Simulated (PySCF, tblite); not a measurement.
# C5H3F3: diradical character

Wanted: diradical character for C5H3F3 (`C#C/C=C\C(F)(F)F`).

Programs: tblite 0.8.0 and PySCF 2.14.0, with routines of our own; each step states its level. All values are computed. Atoms count from 0.

### Step 1. The system as given

11 atoms, charge 0, high-spin multiplicity 1; geometry from: distance geometry.

### Step 2. Geometry optimisation with GFN2-xTB, multiplicity 1

What the job is given:

```
{"job": {"kind": "relax", "method": "GFN2-xTB"}, "charge": 0, "multiplicity": 1}
C      2.238700    -0.931400     0.232900
C      1.464000     0.008000     0.086500
C      0.572700     1.122400    -0.079300
C     -0.748300     0.885300    -0.132700
C     -1.330800    -0.459800    -0.029900
F     -2.713800    -0.369600    -0.068200
F     -0.983100    -1.288300    -1.073400
F     -1.025300    -1.123700     1.140300
H      2.909000    -1.748100     0.341300
H      0.979600     2.115000    -0.156500
H     -1.362700     1.790300    -0.261000
```

On the command line:

```console
$ OMP_NUM_THREADS=1 python exch_run.py task.json out
```

This one command runs all jobs of the session in turn.

The log of the run:

```text
step      E/eV     max force
  0    -716.38219    5.018
  1    -716.07373   13.648
  2    -716.66048    1.412
  3    -716.69570    0.878
  4    -716.71797    0.446
  5    -716.72442    0.281
  6    -716.72786    0.178
  7    -716.73053    0.157
  8    -716.73264    0.171
  9    -716.73343    0.094
 10    -716.73380    0.066
 11    -716.73409    0.077
 12    -716.73431    0.060
 13    -716.73442    0.028
 14    -716.73447    0.025
 15    -716.73453    0.034
 16    -716.73460    0.041
 17    -716.73466    0.029
 18    -716.73471    0.019
```

The steps of the relaxation: (the energy doesn't fall at every step)

```
step  energy from step 0 (eV)  largest force (eV/Å)
   0                   0.0000                5.0182
   1                   0.3085               13.6481
   2                  -0.2783                1.4122
   3                  -0.3135                0.8776
   4                  -0.3358                0.4462
   5                  -0.3422                0.2812
   6                  -0.3457                0.1784
   7                  -0.3483                0.1569
   8                  -0.3504                0.1708
   9                  -0.3512                0.0941
  10                  -0.3516                0.0656
  11                  -0.3519                0.0773
  12                  -0.3521                0.0602
  13                  -0.3522                0.0279
  14                  -0.3523                0.0253
  15                  -0.3523                0.0340
  16                  -0.3524                0.0412
  17                  -0.3525                0.0287
  18                  -0.3525                0.0193
```

Close pairs (by a distance rule), those that changed most:

```
  bond  before (Å)  after (Å)  change (Å)
 C4–F5       1.386      1.342      -0.045
 C4–F7       1.380      1.346      -0.034
 C4–F6       1.377      1.347      -0.030
 C1–C2       1.437      1.407      -0.030
 C3–C4       1.469      1.496      +0.027
 C0–C1       1.226      1.201      -0.025
C3–H10       1.101      1.077      -0.024
 C0–H8       1.062      1.049      -0.013
```

The final coordinates are the input of the step that follows.

### Step 3. Optimising the geometry at PBE0-D3(BJ)/def2-SVP, multiplicity 1

What the job is given:

```
{"job": {"kind": "geom", "xc": "PBE0", "basis": "def2-SVP", "d3": "d3bj", "grid": 1, "mult": 1}, "charge": 0, "multiplicity": 1}
C      2.246158    -0.911068     0.216524
C      1.491937     0.013895     0.080929
C      0.589803     1.081166    -0.078501
C     -0.731721     0.912369    -0.136492
C     -1.356271    -0.443822    -0.038580
F     -2.695691    -0.371982    -0.071195
F     -0.995036    -1.263841    -1.044055
F     -1.039202    -1.090677     1.098052
H      2.904122    -1.719386     0.335595
H      1.020547     2.070611    -0.152890
H     -1.423798     1.728177    -0.261315
```

The log of the run:

```text
step   0  E = -490.90165347  max force = 0.021251
step   1  E = -490.90386902  max force = 0.013589
step   2  E = -490.90396876  max force = 0.005944
step   3  E = -490.90432248  max force = 0.003178
step   4  E = -490.90444641  max force = 0.001734
step   5  E = -490.90443894  max force = 0.001678
step   6  E = -490.90446808  max force = 0.000487
step   7  E = -490.90447970  max force = 0.000428
optimisation converged
```

Wall time 46 s (1 thread of Arm Neoverse V1, shared host); peak memory 0.53 GiB.

Relaxation path:

```
step  energy from step 0 (eV)  largest force component (eV/Å)
   0                   0.0000                          1.0928
   1                  -0.0603                          0.6988
   2                  -0.0630                          0.3057
   3                  -0.0726                          0.1634
   4                  -0.0760                          0.0892
   5                  -0.0758                          0.0863
   6                  -0.0766                          0.0250
   7                  -0.0769                          0.0220
```

Close pairs (by a distance rule), those that changed most:

```
  bond  before (Å)  after (Å)  change (Å)
 C0–H8       1.049      1.075      +0.026
C3–H10       1.077      1.092      +0.015
 C2–H9       1.082      1.096      +0.014
 C1–C2       1.407      1.420      +0.013
 C0–C1       1.201      1.213      +0.012
 C4–F6       1.347      1.335      -0.011
 C4–F7       1.346      1.335      -0.011
 C2–C3       1.334      1.342      +0.008
```

The next job starts from the end point, and lists it.

```
                       at the end point  value
point group (found at 0.08 Å tolerance)     Cs
                      dipole moment (D)    n/a
```

### Step 4. Relaxing the molecule at PBE0-D3(BJ)/def2-SVP, multiplicity 3

What the job is given:

```
{"job": {"kind": "geom", "xc": "PBE0", "basis": "def2-SVP", "d3": "d3bj", "grid": 1, "mult": 3, "from_first": true}, "charge": 0, "multiplicity": 3}
C      2.386726    -0.869447     0.245416
C      1.541530    -0.010029     0.110401
C      0.584054     1.025168    -0.054863
C     -0.745420     0.864481    -0.137451
C     -1.440054    -0.463921    -0.063287
F     -2.762765    -0.294078    -0.151667
F     -1.072774    -1.279968    -1.054609
F     -1.190921    -1.099786     1.083520
H      3.127030    -1.639183     0.366309
H      0.982493     2.043767    -0.124094
H     -1.399051     1.728438    -0.271603
```

The log of the run:

```text
step   0  E = -490.78591644  max force = 0.177166
step   1  E = -490.80978197  max force = 0.017666
step   2  E = -490.81014012  max force = 0.007144
step   3  E = -490.81047617  max force = 0.001919
step   4  E = -490.81048959  max force = 0.002894
step   5  E = -490.81054361  max force = 0.000581
step   6  E = -490.81055775  max force = 0.000357
optimisation converged
```

Run time: 69 s. Hardware: 1 thread of Arm Neoverse V1, shared host; peak memory 0.54 GiB.

Along the way:

```
step  energy from step 0 (eV)  largest force component (eV/Å)
   0                   0.0000                          9.1102
   1                  -0.6494                          0.9084
   2                  -0.6592                          0.3674
   3                  -0.6683                          0.0987
   4                  -0.6687                          0.1488
   5                  -0.6701                          0.0299
   6                  -0.6705                          0.0184
```

Close pairs (by a distance rule), those that changed most:

```
  bond  before (Å)  after (Å)  change (Å)
 C2–C3       1.342      1.498      +0.156
 C1–C2       1.420      1.351      -0.069
 C0–C1       1.213      1.246      +0.033
 C3–C4       1.501      1.481      -0.020
 C4–F7       1.335      1.342      +0.007
 C4–F6       1.335      1.342      +0.006
 C2–H9       1.096      1.094      -0.002
C3–H10       1.092      1.090      -0.002
```

Final coordinates:

```xyz
11

C     2.3680   -0.8856    0.2368
C     1.5562    0.0503    0.1067
C     0.6713    1.0608   -0.0344
C    -0.8096    0.8674   -0.1484
C    -1.4450   -0.4679   -0.0662
F    -2.7699   -0.3671   -0.1957
F    -1.0064   -1.2969   -1.0257
F    -1.1963   -1.0752    1.1039
H     3.0629   -1.6967    0.3526
H     1.0402    2.0896   -0.0751
H    -1.4605    1.7268   -0.3066
```

```
 at the end point  value
dipole moment (D)    n/a
             ⟨S²⟩  2.025
```

### Step 5. Diradical character (C5H3F3 (triplet)): CASSCF and SC-NEVPT2/def2-SVP (4,4), geometry of multiplicity 1

The job, as its differences from that of step 4:

```diff
@@ -1,2 +1,2 @@
-{"job": {"kind": "geom", "xc": "PBE0", "basis": "def2-SVP", "d3": "d3bj", "grid": 1, "mult": 3, "from_first": true}, "charge": 0, "multiplicity": 3}
+{"job": {"kind": "cas", "basis": "def2-SVP", "active": "natural", "max": 4}, "charge": 0, "high_spin_multiplicity": 3}
 C      2.386726    -0.869447     0.245416
```

With the program's defaults for keys left out, this is: CASSCF and SC-NEVPT2/def2-SVP spin states, gas phase.

The log of the run:

```text
start orbitals: natural orbitals of the high-spin HF determinant (converged)
active space: 4 electrons in 4 orbitals, 28 closed; orbitals optimised for multiplicities 3 1
macro   0  E = -488.9220937330  dE =  0.000e+00  |g| = 1.394e-01
macro   1  E = -488.9255110744  dE = -3.417e-03  |g| = 4.012e-02
macro   2  E = -488.9257905179  dE = -2.794e-04  |g| = 8.569e-03
macro   3  E = -488.9258009956  dE = -1.048e-05  |g| = 2.484e-03
macro   4  E = -488.9258025128  dE = -1.517e-06  |g| = 8.712e-04
macro   5  E = -488.9258025819  dE = -6.909e-08  |g| = 3.943e-04
macro   6  E = -488.9258025926  dE = -1.075e-08  |g| = 8.908e-05
CASSCF converged, mean energy = -488.9258025926
2S+1 = 3  root 0  E(CAS) = -488.86134236  E(NEVPT2) = -489.98999391  occupations 1.910 1.036 0.964 0.090
2S+1 = 3  root 1  E(CAS) = -488.76742421  E(NEVPT2) = -489.89849289  occupations 1.710 1.202 0.816 0.272
2S+1 = 1  root 0  E(CAS) = -488.99026282  E(NEVPT2) = -490.12713368  occupations 1.945 1.885 0.120 0.051
2S+1 = 1  root 1  E(CAS) = -488.71299343  E(NEVPT2) = -489.85904762  occupations 1.774 1.179 0.862 0.186
2S+1 = 1  root 2  E(CAS) = -488.65569482  E(NEVPT2) = -489.89244754  occupations 1.926 1.416 0.628 0.031
D(spin-spin) = -0.2556 cm-1, E/D = 0.001
D(spin-orbit) = -0.0000 cm-1, D(total) = -0.2556 cm-1, E/D = 0.001
```

It took 8.4 s on 1 thread of Arm Neoverse V1, shared host; peak memory 0.5 GiB.

In short:

```
                   quantity           value
low less high spin (NEVPT2)  -86.1 kcal/mol
         diradical index y0            0.12
               zero-field D     -0.256 cm⁻¹
```

Mulliken spin populations of the high-spin state:

```
atom  value (e)
  C0       0.52
  C1      -0.02
  C2       0.56
  C3       0.89
  C4       0.02
  F5       0.00
  F6       0.01
  F7       0.01
  H8       0.00
  H9       0.00
 H10       0.01
```

### Step 6. Diradical character (C5H3F3 (triplet)): CASSCF and SC-NEVPT2/def2-SVP (6,6), geometry of multiplicity 1

The job, as its differences from that of step 5:

```diff
@@ -1,2 +1,2 @@
-{"job": {"kind": "cas", "basis": "def2-SVP", "active": "natural", "max": 4}, "charge": 0, "high_spin_multiplicity": 3}
+{"job": {"kind": "cas", "basis": "def2-SVP", "active": "natural", "max": 8}, "charge": 0, "high_spin_multiplicity": 3}
 C      2.386726    -0.869447     0.245416
```

With the program's defaults for keys left out, this is: CASSCF and SC-NEVPT2/def2-SVP spin states, gas phase.

The log of the run:

```text
start orbitals: natural orbitals of the high-spin HF determinant (converged)
active space: 6 electrons in 6 orbitals, 27 closed; orbitals optimised for multiplicities 3 1
macro   0  E = -488.9617787451  dE =  0.000e+00  |g| = 1.581e-01
macro   1  E = -488.9679454727  dE = -6.167e-03  |g| = 4.725e-02
macro   2  E = -488.9685182671  dE = -5.728e-04  |g| = 1.296e-02
macro   3  E = -488.9685425984  dE = -2.433e-05  |g| = 4.241e-03
macro   4  E = -488.9685459123  dE = -3.314e-06  |g| = 1.087e-03
macro   5  E = -488.9685460324  dE = -1.201e-07  |g| = 5.015e-04
macro   6  E = -488.9685460595  dE = -2.706e-08  |g| = 1.387e-04
CASSCF converged, mean energy = -488.9685460595
2S+1 = 3  root 0  E(CAS) = -488.90153067  E(NEVPT2) = -489.98556072  occupations 1.936 1.920 1.024 0.977 0.079 0.064
2S+1 = 3  root 1  E(CAS) = -488.79988824  E(NEVPT2) = -489.90794406  occupations 1.823 1.770 1.247 0.777 0.206 0.177
2S+1 = 1  root 0  E(CAS) = -489.03556145  E(NEVPT2) = -490.12237251  occupations 1.942 1.937 1.889 0.116 0.063 0.052
2S+1 = 1  root 1  E(CAS) = -488.77097736  E(NEVPT2) = -489.90405693  occupations 1.973 1.932 1.001 0.994 0.069 0.030
2S+1 = 1  root 2  E(CAS) = -488.75346729  E(NEVPT2) = -489.88421350  occupations 1.890 1.879 1.282 0.744 0.121 0.084
D(spin-spin) = -0.2931 cm-1, E/D = 0.004
D(spin-orbit) = 0.0014 cm-1, D(total) = -0.2926 cm-1, E/D = 0.003
```

Run time: 5.3 s. Hardware: 1 thread of Arm Neoverse V1, shared host; peak memory 0.5 GiB.

Key values:

```
                   quantity           value
low less high spin (NEVPT2)  -85.9 kcal/mol
         diradical index y0            0.12
               zero-field D     -0.293 cm⁻¹
```

### Step 7. Diradical character (C₅H₃F₃ (triplet)): CASSCF and SC-NEVPT2/def2-SVP (2,2), geometry of multiplicity 1

The job, as its differences from that of step 6:

```diff
@@ -1,2 +1,2 @@
-{"job": {"kind": "cas", "basis": "def2-SVP", "active": "natural", "max": 8}, "charge": 0, "high_spin_multiplicity": 3}
+{"job": {"kind": "cas", "basis": "def2-SVP", "active": "magnetic"}, "charge": 0, "high_spin_multiplicity": 3}
 C      2.386726    -0.869447     0.245416
```

With the program's defaults for keys left out, this is: CASSCF and SC-NEVPT2/def2-SVP spin states, gas phase.

The log of the run:

```text
start orbitals: natural orbitals of the high-spin HF determinant (converged)
active space: 2 electrons in 2 orbitals, 29 closed; orbitals optimised for multiplicities 3 1
macro   0  E = -488.8840673338  dE =  0.000e+00  |g| = 1.700e-01
macro   1  E = -488.8908234675  dE = -6.756e-03  |g| = 6.727e-02
macro   2  E = -488.8927987637  dE = -1.975e-03  |g| = 3.133e-02
macro   3  E = -488.8935933493  dE = -7.946e-04  |g| = 3.142e-02
macro   4  E = -488.8944326445  dE = -8.393e-04  |g| = 2.998e-02
macro   5  E = -488.8946381356  dE = -2.055e-04  |g| = 1.458e-02
macro   6  E = -488.8946738991  dE = -3.576e-05  |g| = 5.530e-03
macro   7  E = -488.8946777114  dE = -3.812e-06  |g| = 2.013e-03
macro   8  E = -488.8946786651  dE = -9.537e-07  |g| = 1.070e-03
macro   9  E = -488.8946789928  dE = -3.277e-07  |g| = 4.783e-04
macro  10  E = -488.8946790624  dE = -6.960e-08  |g| = 1.875e-04
CASSCF converged, mean energy = -488.8946790624
2S+1 = 3  root 0  E(CAS) = -488.82572324  E(NEVPT2) = -489.97748616  occupations 1.000 1.000
2S+1 = 1  root 0  E(CAS) = -488.96363488  E(NEVPT2) = -490.12623738  occupations 1.900 0.100
2S+1 = 1  root 1  E(CAS) = -488.59983777  E(NEVPT2) = -489.88038765  occupations 1.144 0.856
2S+1 = 1  root 2  E(CAS) = -488.44095624  E(NEVPT2) = -489.72406492  occupations 1.905 0.095
D(spin-spin) = -0.3486 cm-1, E/D = 0.068
D(spin-orbit) = 0.0000 cm-1, D(total) = -0.3486 cm-1, E/D = 0.068
```

It took 4.3 s on 1 thread of Arm Neoverse V1, shared host; peak memory 0.5 GiB.

Key values:

```
                   quantity           value
low less high spin (NEVPT2)  -93.3 kcal/mol
         diradical index y0            0.10
               zero-field D     -0.349 cm⁻¹
```

### Step 8. Diradical character (C5H3F3 (triplet)): HF/def2-SVP, geometry of multiplicity 1

The job, as its differences from that of step 7:

```diff
@@ -1,2 +1,2 @@
-{"job": {"kind": "cas", "basis": "def2-SVP", "active": "magnetic"}, "charge": 0, "high_spin_multiplicity": 3}
+{"job": {"kind": "bs", "xc": "HF", "basis": "def2-SVP", "rks": true, "grid": 1}, "charge": 0, "high_spin_multiplicity": 3}
 C      2.386726    -0.869447     0.245416
```

Level: HF/def2-SVP high-spin, broken-symmetry and restricted single points, gas phase.

The log of the run:

```text
high-spin state, multiplicity 3
final grid: 106968 points
cycle   1  E = -488.6072737676  dE =  1.842e+00  |g| = 6.829e-01  |ddm| = 2.619e+00
cycle   2  E = -488.7767635118  dE = -1.695e-01  |g| = 3.807e-01  |ddm| = 8.555e-01
cycle   3  E = -488.8302873241  dE = -5.352e-02  |g| = 7.367e-02  |ddm| = 3.208e-01
cycle   4  E = -488.8372916763  dE = -7.004e-03  |g| = 3.548e-02  |ddm| = 1.523e-01
cycle   5  E = -488.8402528039  dE = -2.961e-03  |g| = 2.751e-02  |ddm| = 7.289e-02
cycle   6  E = -488.8428465139  dE = -2.594e-03  |g| = 2.137e-02  |ddm| = 7.872e-02
cycle   7  E = -488.8455136819  dE = -2.667e-03  |g| = 1.533e-02  |ddm| = 1.031e-01
cycle   8  E = -488.8471121337  dE = -1.598e-03  |g| = 7.945e-03  |ddm| = 1.033e-01
cycle   9  E = -488.8474129819  dE = -3.008e-04  |g| = 5.141e-03  |ddm| = 3.612e-02
cycle  10  E = -488.8475203308  dE = -1.073e-04  |g| = 3.798e-03  |ddm| = 1.748e-02
cycle  11  E = -488.8476112599  dE = -9.093e-05  |g| = 2.664e-03  |ddm| = 2.603e-02
cycle  12  E = -488.8476417953  dE = -3.054e-05  |g| = 1.896e-03  |ddm| = 9.792e-03
cycle  13  E = -488.8476671934  dE = -2.540e-05  |g| = 1.316e-03  |ddm| = 1.377e-02
cycle  14  E = -488.8476794011  dE = -1.221e-05  |g| = 4.375e-04  |ddm| = 1.158e-02
cycle  15  E = -488.8476802268  dE = -8.257e-07  |g| = 2.036e-04  |ddm| = 3.029e-03
cycle  16  E = -488.8476803415  dE = -1.147e-07  |g| = 8.431e-05  |ddm| = 8.763e-04
cycle  17  E = -488.8476803617  dE = -2.017e-08  |g| = 2.846e-05  |ddm| = 3.424e-04
cycle  18  E = -488.8476803632  dE = -1.543e-09  |g| = 1.260e-05  |ddm| = 1.054e-04
converged SCF energy = -488.8476803632

broken-symmetry state, M_S = 0, start: spins of the second site flipped
final grid: 49216 points
cycle   1  E = -488.9080498438  dE = -8.735e-02  |g| = 9.606e-02  |ddm| = 4.439e-01
cycle   2  E = -488.9294753267  dE = -2.143e-02  |g| = 5.474e-02  |ddm| = 2.022e-01
cycle   3  E = -488.9399409640  dE = -1.047e-02  |g| = 2.331e-02  |ddm| = 2.030e-01
cycle   4  E = -488.9415184323  dE = -1.577e-03  |g| = 1.517e-02  |ddm| = 6.913e-02
cycle   5  E = -488.9423768103  dE = -8.584e-04  |g| = 9.703e-03  |ddm| = 5.499e-02
cycle   6  E = -488.9429083320  dE = -5.315e-04  |g| = 5.508e-03  |ddm| = 5.160e-02
cycle   7  E = -488.9430649641  dE = -1.566e-04  |g| = 3.482e-03  |ddm| = 2.753e-02
cycle   8  E = -488.9431476450  dE = -8.268e-05  |g| = 1.924e-03  |ddm| = 3.293e-02
cycle   9  E = -488.9431611837  dE = -1.354e-05  |g| = 1.527e-03  |ddm| = 6.202e-03
cycle  10  E = -488.9431705249  dE = -9.341e-06  |g| = 1.268e-03  |ddm| = 4.752e-03
cycle  11  E = -488.9431823755  dE = -1.185e-05  |g| = 9.676e-04  |ddm| = 7.973e-03
cycle  12  E = -488.9431912643  dE = -8.889e-06  |g| = 6.985e-04  |ddm| = 8.250e-03
cycle  13  E = -488.9431960784  dE = -4.814e-06  |g| = 4.520e-04  |ddm| = 6.516e-03
cycle  14  E = -488.9431981319  dE = -2.054e-06  |g| = 2.635e-04  |ddm| = 4.759e-03
cycle  15  E = -488.9431987082  dE = -5.763e-07  |g| = 1.392e-04  |ddm| = 2.502e-03
cycle  16  E = -488.9431988223  dE = -1.141e-07  |g| = 7.355e-05  |ddm| = 1.076e-03
cycle  17  E = -488.9431988435  dE = -2.126e-08  |g| = 3.686e-05  |ddm| = 4.403e-04
cycle  18  E = -488.9431988481  dE = -4.609e-09  |g| = 2.015e-05  |ddm| = 2.004e-04
converged SCF energy = -488.9431988481

<S^2> high spin = 2.1948, broken symmetry = 0.4005
E(HS) - E(BS) = 20963.88 cm-1
J_noodleman = -20963.88 cm-1
J_unprojected = -10481.94 cm-1
J_yamaguchi = -11684.05 cm-1

restricted closed-shell singlet
final grid: 49216 points
cycle   1  E = -488.9313196012  dE = -2.692e-02  |g| = 1.621e-01  |ddm| = 4.616e-01
cycle   2  E = -488.9374351409  dE = -6.116e-03  |g| = 8.791e-02  |ddm| = 2.521e-01
cycle   3  E = -488.9397819138  dE = -2.347e-03  |g| = 1.926e-02  |ddm| = 9.203e-02
cycle   4  E = -488.9400663032  dE = -2.844e-04  |g| = 6.833e-03  |ddm| = 4.747e-02
cycle   5  E = -488.9400936897  dE = -2.739e-05  |g| = 2.831e-03  |ddm| = 1.230e-02
cycle   6  E = -488.9401047029  dE = -1.101e-05  |g| = 1.262e-03  |ddm| = 8.830e-03
cycle   7  E = -488.9401073296  dE = -2.627e-06  |g| = 5.782e-04  |ddm| = 4.589e-03
cycle   8  E = -488.9401077783  dE = -4.488e-07  |g| = 2.349e-04  |ddm| = 1.954e-03
cycle   9  E = -488.9401078252  dE = -4.689e-08  |g| = 1.042e-04  |ddm| = 4.797e-04
cycle  10  E = -488.9401078365  dE = -1.124e-08  |g| = 4.386e-05  |ddm| = 2.627e-04
cycle  11  E = -488.9401078381  dE = -1.643e-09  |g| = 8.370e-06  |ddm| = 1.295e-04
converged SCF energy = -488.9401078381
```

It took 5.4 s on 1 thread of Arm Neoverse V1, shared host; peak memory 0.5 GiB.

The high-spin determinant is itself spin-contaminated (⟨S²⟩ 2.19 against 2.00), which the projection doesn't allow for.

J and the spin gap of this run are not to be taken as properties: the broken-symmetry state has ⟨S²⟩ 0.40 where antiparallel sites give about 1.0, so the electrons meant to stay apart are largely paired.

In short:

```
                   quantity           value
closed shell less high spin  -58.0 kcal/mol
```

(Continued in part 2 of 4.)
